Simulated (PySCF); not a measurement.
# C4H12AlNSi: runs on many settings, part 2 of 2

PySCF 2.14.0. Atoms count from 0. The steps go on from the part before.

## 6. J couplings: PBE0/6-31G

What the job is given:

```
{"job": {"kind": "j", "xc": "PBE0", "basis": "6-31G", "scf": {"guess": "sap"}}, "charge": 0, "multiplicity": 1}
Si     2.331473     0.402587    -0.213240
N      1.489589    -0.715771     0.749381
C      0.090973    -0.587942     1.157921
C     -0.882879    -1.232795     0.140276
C     -1.128645    -0.315260    -1.065190
C     -1.699906     1.047512    -0.610648
Al    -0.541647     1.333647     0.993493
H      2.383775     0.167432    -1.666929
H      1.519464     1.654106     0.017899
H      3.700179     0.507146     0.292973
H      1.833224    -1.664208     0.815808
H     -0.006634    -1.158164     2.095765
H     -0.506034    -2.202864    -0.202753
H     -1.836638    -1.403430     0.650414
H     -0.173845    -0.155706    -1.573426
H     -1.798298    -0.814030    -1.773260
H     -2.763781     0.915797    -0.363631
H     -1.682701     1.749319    -1.452049
H     -0.337471     2.481874     1.999737
```

Method: PBE0/6-31G indirect spin-spin coupling, non-relativistic, gas phase.

The program printed:

```text
final grid: 144104 points
cycle   1  E = -680.6146704717  dE =  5.491e+01  |g| = 7.326e+00  |ddm| = 4.485e+01
cycle   2  E = -552.6994057769  dE =  1.279e+02  |g| = 1.010e+01  |ddm| = 5.818e+01
cycle   3  E = -732.6422275330  dE = -1.799e+02  |g| = 5.608e+00  |ddm| = 3.942e+01
cycle   4  E = -726.7050735786  dE =  5.937e+00  |g| = 6.179e+00  |ddm| = 2.321e+01
cycle   5  E = -745.4807607813  dE = -1.878e+01  |g| = 6.855e-01  |ddm| = 2.098e+01
cycle   6  E = -745.5503959201  dE = -6.964e-02  |g| = 6.054e-01  |ddm| = 2.173e+00
cycle   7  E = -745.6501965837  dE = -9.980e-02  |g| = 1.675e-01  |ddm| = 9.428e-01
cycle   8  E = -745.6585585548  dE = -8.362e-03  |g| = 5.357e-02  |ddm| = 2.827e-01
cycle   9  E = -745.6596569592  dE = -1.098e-03  |g| = 1.649e-02  |ddm| = 1.315e-01
cycle  10  E = -745.6597363689  dE = -7.941e-05  |g| = 6.657e-03  |ddm| = 2.973e-02
cycle  11  E = -745.6597474171  dE = -1.105e-05  |g| = 1.321e-03  |ddm| = 8.261e-03
cycle  12  E = -745.6597479825  dE = -5.654e-07  |g| = 2.753e-04  |ddm| = 2.790e-03
cycle  13  E = -745.6597480074  dE = -2.488e-08  |g| = 7.636e-05  |ddm| = 5.403e-04
cycle  14  E = -745.6597480088  dE = -1.457e-09  |g| = 1.841e-05  |ddm| = 9.017e-05
cycle  15  E = -745.6597480089  dE = -9.504e-11  |g| = 5.809e-06  |ddm| = 2.895e-05
converged SCF energy = -745.6597480089

Indirect spin-spin couplings (Hz)
  i      j    bonds     total        FC       PSO       DSO        SD
  0 Si   1 N    1     20.982    23.288    -2.536     0.047     0.184
  0 Si   2 C    2     -2.554    -3.143     0.592     0.010    -0.012
  0 Si   3 C    3      0.849     0.858    -0.017     0.012    -0.004
  0 Si   5 C    4      0.506     0.503    -0.026     0.003     0.026
  0 Si   6 Al   3     -1.295    -0.710    -0.804    -0.022     0.241
  0 Si   7 H    1   -195.308  -195.966     1.355    -0.318    -0.379
  0 Si   8 H    1   -145.838  -145.924     0.586    -0.436    -0.064
  0 Si   9 H    1   -201.476  -202.171     1.357    -0.301    -0.361
  0 Si  10 H    2     -7.462    -8.390     0.691     0.317    -0.080
  0 Si  11 H    3    -12.244   -12.390    -0.076     0.296    -0.074
  0 Si  12 H    4     -0.402    -0.408    -0.049     0.077    -0.022
  0 Si  15 H    5      0.323     0.229    -0.071     0.140     0.025
  0 Si  18 H    4     -0.940    -0.940    -0.053     0.051     0.001
  1 N    2 C    1     -6.511    -5.991     0.007    -0.125    -0.402
  1 N    3 C    2      0.182     0.073     0.138    -0.022    -0.008
  1 N    4 C    3      0.230     0.232     0.003    -0.011     0.006
  1 N    5 C    3     -0.150    -0.150    -0.005     0.010    -0.005
  1 N    6 Al   2     -0.253    -0.341     0.058    -0.013     0.043
  1 N    7 H    2     -1.843    -1.899    -0.086     0.126     0.016
  1 N    8 H    2     -3.715    -3.741     0.024    -0.018     0.020
  1 N    9 H    2     -5.883    -5.949    -0.022     0.071     0.018
  1 N   10 H    1    -74.920   -71.590    -2.558    -0.539    -0.232
  1 N   11 H    2      0.736     0.924    -0.157    -0.035     0.003
  1 N   12 H    3     -3.499    -3.428     0.000    -0.090     0.019
  1 N   13 H    3     -4.479    -4.608     0.008     0.128    -0.006
  1 N   16 H    4      0.278     0.218    -0.047     0.105     0.002
  1 N   18 H    3      0.140     0.106    -0.022     0.049     0.007
  2 C    3 C    1     37.343    37.493    -0.422     0.272         -
  2 C    4 C    2     -0.145    -0.111    -0.090     0.057         -
  2 C    5 C    2      8.551     8.646    -0.121     0.026         -
  2 C    6 Al   1    106.517   107.301    -0.938     0.154         -
  2 C    7 H    3     -0.620    -0.389    -0.021    -0.210         -
  2 C    8 H    3      3.073     2.961    -0.107     0.220         -
  2 C    9 H    3      4.889     5.246    -0.028    -0.330         -
  2 C   10 H    2     -2.698    -2.768     0.265    -0.195         -
  2 C   11 H    1    159.271   157.315     0.738     1.218         -
  2 C   12 H    2     -5.405    -5.522     0.087     0.030         -
  2 C   13 H    2      0.346     0.167     0.075     0.104         -
  2 C   14 H    3      3.008     2.873    -0.052     0.187         -
  2 C   15 H    3      7.869     8.076     0.125    -0.332         -
  2 C   16 H    3     -1.115    -1.043     0.041    -0.112         -
  2 C   17 H    3      2.366     2.567     0.065    -0.266         -
  2 C   18 H    2     12.539    12.767    -0.054    -0.173         -
  3 C    4 C    1     45.685    45.714    -0.273     0.244         -
  3 C    5 C    2     -0.362    -0.254    -0.146     0.037         -
  3 C    6 Al   2      3.609     3.616    -0.047     0.040         -
  3 C    7 H    4      0.738     0.745     0.004    -0.011         -
  3 C    8 H    4     -0.185    -0.171     0.039    -0.054         -
  3 C    9 H    4      0.963     1.194     0.069    -0.300         -
  3 C   10 H    3     -0.265    -0.390     0.098     0.027         -
  3 C   11 H    2     -1.978    -1.994    -0.047     0.063         -
  3 C   12 H    1    146.425   144.435     0.897     1.092         -
  3 C   13 H    1    143.605   141.537     0.960     1.108         -
  3 C   14 H    2     -4.915    -5.080     0.094     0.071         -
  3 C   15 H    2     -3.370    -3.399     0.063    -0.034         -
  3 C   16 H    3      0.856     0.802     0.026     0.028         -
  3 C   17 H    3      9.637     9.859     0.138    -0.361         -
  3 C   18 H    3      3.495     3.792     0.039    -0.336         -
  4 C    5 C    1     36.817    36.660    -0.067     0.224         -
  4 C    6 Al   2     -1.334    -1.323    -0.051     0.039         -
  4 C    7 H    5      1.153     1.089    -0.104     0.168         -
  4 C    8 H    5      0.258     0.148    -0.042     0.152         -
  4 C   11 H    3      8.088     8.279     0.156    -0.347         -
  4 C   12 H    2     -2.308    -2.380     0.091    -0.019         -
  4 C   13 H    2     -4.910    -5.018     0.107     0.001         -
  4 C   14 H    1    144.243   142.139     0.952     1.152         -
  4 C   15 H    1    148.742   146.807     0.922     1.012         -
  4 C   16 H    2     -5.072    -5.178     0.125    -0.018         -
  4 C   17 H    2     -4.324    -4.424     0.142    -0.042         -
  4 C   18 H    3      3.364     3.682     0.043    -0.361         -
  5 C    6 Al   1     99.916   102.454    -2.656     0.119         -
  5 C    8 H    5      0.689     0.546    -0.036     0.179         -
  5 C    9 H    5     -0.331    -0.130     0.049    -0.250         -
  5 C   10 H    4      0.934     1.123     0.130    -0.319         -
  5 C   11 H    3      1.151     1.341     0.082    -0.271         -
  5 C   12 H    3      8.192     8.418     0.151    -0.377         -
  5 C   13 H    3      3.423     3.271     0.043     0.108         -
  5 C   14 H    2     -2.083    -2.237     0.153     0.001         -
  5 C   15 H    2     -5.409    -5.453     0.162    -0.118         -
  5 C   16 H    1    137.355   134.970     1.456     0.929         -
  5 C   17 H    1    143.658   141.402     1.363     0.894         -
  5 C   18 H    2     14.468    14.868    -0.092    -0.308         -
  6 Al   7 H    4      0.351     0.424     0.056    -0.128         -
  6 Al   8 H    4      4.276     3.875    -0.182     0.583         -
  6 Al   9 H    4     -1.219    -1.109     0.097    -0.206         -
  6 Al  10 H    3     10.768    10.932     0.269    -0.433         -
  6 Al  11 H    2     -3.781    -3.656     0.006    -0.131         -
  6 Al  12 H    3     12.459    12.639     0.178    -0.358         -
  6 Al  13 H    3      0.244     0.226     0.002     0.016         -
  6 Al  14 H    3      0.963     0.943    -0.045     0.065         -
  6 Al  15 H    3     14.150    14.336     0.177    -0.364         -
  6 Al  16 H    2     -4.356    -4.109    -0.149    -0.098         -
  6 Al  17 H    2     -5.521    -5.057    -0.295    -0.168         -
  6 Al  18 H    1    231.992   234.546    -2.905     0.351         -
  7 H    8 H    2      1.586     2.805    -0.057    -1.162         -
  7 H    9 H    2     17.692    19.357     0.087    -1.752         -
  7 H   10 H    3     -2.766    -1.911     0.189    -1.043         -
  7 H   11 H    4      2.058     3.166     0.435    -1.543         -
  7 H   13 H    5     -0.557     0.077     0.396    -1.030         -
  7 H   14 H    6      1.545    -0.131    -0.832     2.508         -
  7 H   15 H    6      0.303     0.323     0.135    -0.156         -
  7 H   16 H    6     -0.241     0.247     0.319    -0.808         -
  7 H   18 H    5      0.383     1.208     0.114    -0.940         -
  8 H    9 H    2     -5.183    -3.507     0.018    -1.693         -
  8 H   10 H    3      8.867    10.988     0.612    -2.733         -
  8 H   12 H    5     -0.698    -0.132     0.328    -0.894         -
  8 H   13 H    5     -0.630    -0.007     0.408    -1.031         -
  8 H   14 H    6      1.201     0.185    -0.552     1.568         -
  8 H   15 H    6     -0.470    -0.044     0.366    -0.791         -
  8 H   17 H    6      0.536     0.034    -0.160     0.661         -
  8 H   18 H    5      0.216    -0.465    -0.288     0.969         -
  9 H   10 H    3     -1.599    -1.108     0.104    -0.595         -
  9 H   11 H    4     -1.239    -0.445     0.271    -1.065         -
  9 H   12 H    5     -0.847    -0.076     0.201    -0.973         -
  9 H   14 H    6     -0.698     0.324    -0.014    -1.008         -
  9 H   15 H    6     -0.529     0.317     0.304    -1.150         -
  9 H   16 H    6     -0.970    -0.137     0.296    -1.129         -
  9 H   17 H    6     -0.710    -0.012     0.146    -0.844         -
  9 H   18 H    5     -0.859    -0.475     0.035    -0.420         -
 10 H   11 H    3      5.074     4.843    -0.110     0.341         -
 10 H   12 H    4      0.953     0.082    -0.625     1.497         -
 10 H   13 H    4     -1.235    -0.577     0.485    -1.143         -
 10 H   14 H    5     -0.153     0.079     0.010    -0.242         -
 10 H   15 H    5     -0.459     0.107     0.402    -0.968         -
 10 H   16 H    5     -0.864    -0.079     0.510    -1.295         -
 10 H   17 H    5     -0.726     0.109     0.458    -1.293         -
 10 H   18 H    4      1.371     2.403     0.379    -1.411         -
 11 H   12 H    3      1.444     1.587     0.176    -0.319         -
 11 H   13 H    3      4.944     4.505    -0.234     0.673         -
 11 H   14 H    4     -1.439    -0.568     0.648    -1.519         -
 11 H   15 H    4      0.466     1.276     0.731    -1.541         -
 11 H   17 H    4     -1.208    -0.207     0.586    -1.587         -
 11 H   18 H    3     -1.823    -1.315     0.080    -0.588         -
 12 H   13 H    2    -19.032   -18.270     0.860    -1.622         -
 12 H   14 H    3      3.653     3.552    -0.048     0.149         -
 12 H   15 H    3      2.366     2.378    -0.046     0.033         -
 12 H   16 H    4     -1.096    -0.370     0.582    -1.308         -
 12 H   17 H    4      1.070     1.932     0.712    -1.574         -
 12 H   18 H    4      0.723     1.808     0.418    -1.503         -
 13 H   14 H    3     12.594    14.030     0.962    -2.398         -
 13 H   15 H    3      4.010     4.112     0.034    -0.137         -
 13 H   16 H    4      0.254    -0.473    -0.510     1.237         -
 13 H   17 H    4     -1.053    -0.205     0.609    -1.457         -
 13 H   18 H    4     -1.037    -0.156     0.110    -0.991         -
 14 H   15 H    2    -18.542   -17.819     0.825    -1.548         -
 14 H   16 H    3     12.306    13.720     0.913    -2.327         -
 14 H   17 H    3      5.478     5.283    -0.135     0.330         -
 14 H   18 H    4     -1.135    -0.081     0.135    -1.189         -
 15 H   16 H    3      7.575     7.532    -0.101     0.144         -
 15 H   17 H    3      1.324     1.673     0.175    -0.523         -
 15 H   18 H    4      1.976     3.067     0.402    -1.492         -
 16 H   17 H    2    -22.720   -22.005     0.978    -1.693         -
 16 H   18 H    3     -2.424    -1.553     0.108    -0.979         -
 17 H   18 H    3     -2.365    -1.556     0.121    -0.929         -
```

It took 22 s on 1 thread of Arm Neoverse V1, shared host; peak memory 0.69 GiB.

This basis has no tight s functions, so the Fermi-contact terms are rough.

This run: J(Al6,H18) 232.0 Hz, J(Si0,H7) -180.9 Hz, J(C2,H11) 159.3 Hz (means over like pairs).

## 7. Run by run: electronic excitations

Excitations and ground-state properties, with basis size and wall time:

| run | lowest singlet (eV) | brightest (eV) | f | gap (eV) | α (Å³) | μ (D) | functions | time |
| --- | --- | --- | --- | --- | --- | --- | --- | --- |
| LDA/6-31G | 2.87 | 2.87 | 0.002 | 2.81 | 14.17 | 1.48 | 95 | 16 s |
| HF/6-31G | 5.74 | 6.93 | 0.005 | 11.05 | 12.50 | 1.07 | 95 | 2.3 s |

## 8. Side by side: spin-spin couplings

Couplings (Hz), each a mean over the pairs like the one named, with basis size and wall time:

| run | Al6–H18 | C2–H11 | C4–H15 | C5–H17 | C3–H12 | Si0–H7 | C5–H16 | functions | time |
| --- | --- | --- | --- | --- | --- | --- | --- | --- | --- |
| KT2/def2-SVP | 247.7 | 189.4 | 175.2 | 172.0 | 169.8 | -164.7 | 155.2 | 166 | 37 s |
| PBE0/6-31G | 232.0 | 159.3 | 148.7 | 143.7 | 146.4 | -180.9 | 137.4 | 95 | 22 s |

## 9. Summary of results

What follows sums up all 2 parts.

| quantity | value |
| --- | --- |
| lowest singlet (LDA/6-31G) | 2.87 eV (432 nm), f = 0.002 |
| largest coupling of the table (KT2/def2-SVP) | 1J(Al,H) Al6–H18, 247.7 Hz |
| range of the lowest singlet | 2.87 to 5.74 eV |
| range of J(Al6,H18), mean over like pairs | 232.0 to 247.7 Hz |
| property runs in this session | 5, of which 1 failed and 0 gave unsound results |

In words: Single values in the summary come from the first run of each kind that ended normally (LDA/6-31G; KT2/def2-SVP), which need not be the best level. The lowest singlet, at 2.87 eV, is HOMO→LUMO 1.00 and is weak. In the run at KT2/def2-SVP, the largest coupling of the table is Al6–H18, 247.7 Hz, of which the Fermi-contact term gives 249.4 Hz. Couplings across rotatable bonds belong to this one conformer; where others are populated, the observed values are averages. The lowest singlet runs from 2.87 eV (LDA/6-31G) to 5.74 eV (HF/6-31G), while the orbital gap spans 2.81 to 11.05 eV. The lowest state need not be the same one in every run. The runs solved for a few states only, so the brightest column depends on that window. The coupling Al6–H18, as a mean over pairs of its kind, runs from 232.0 Hz (PBE0/6-31G) to 247.7 Hz (KT2/def2-SVP). Couplings from bases without tight functions are rough.
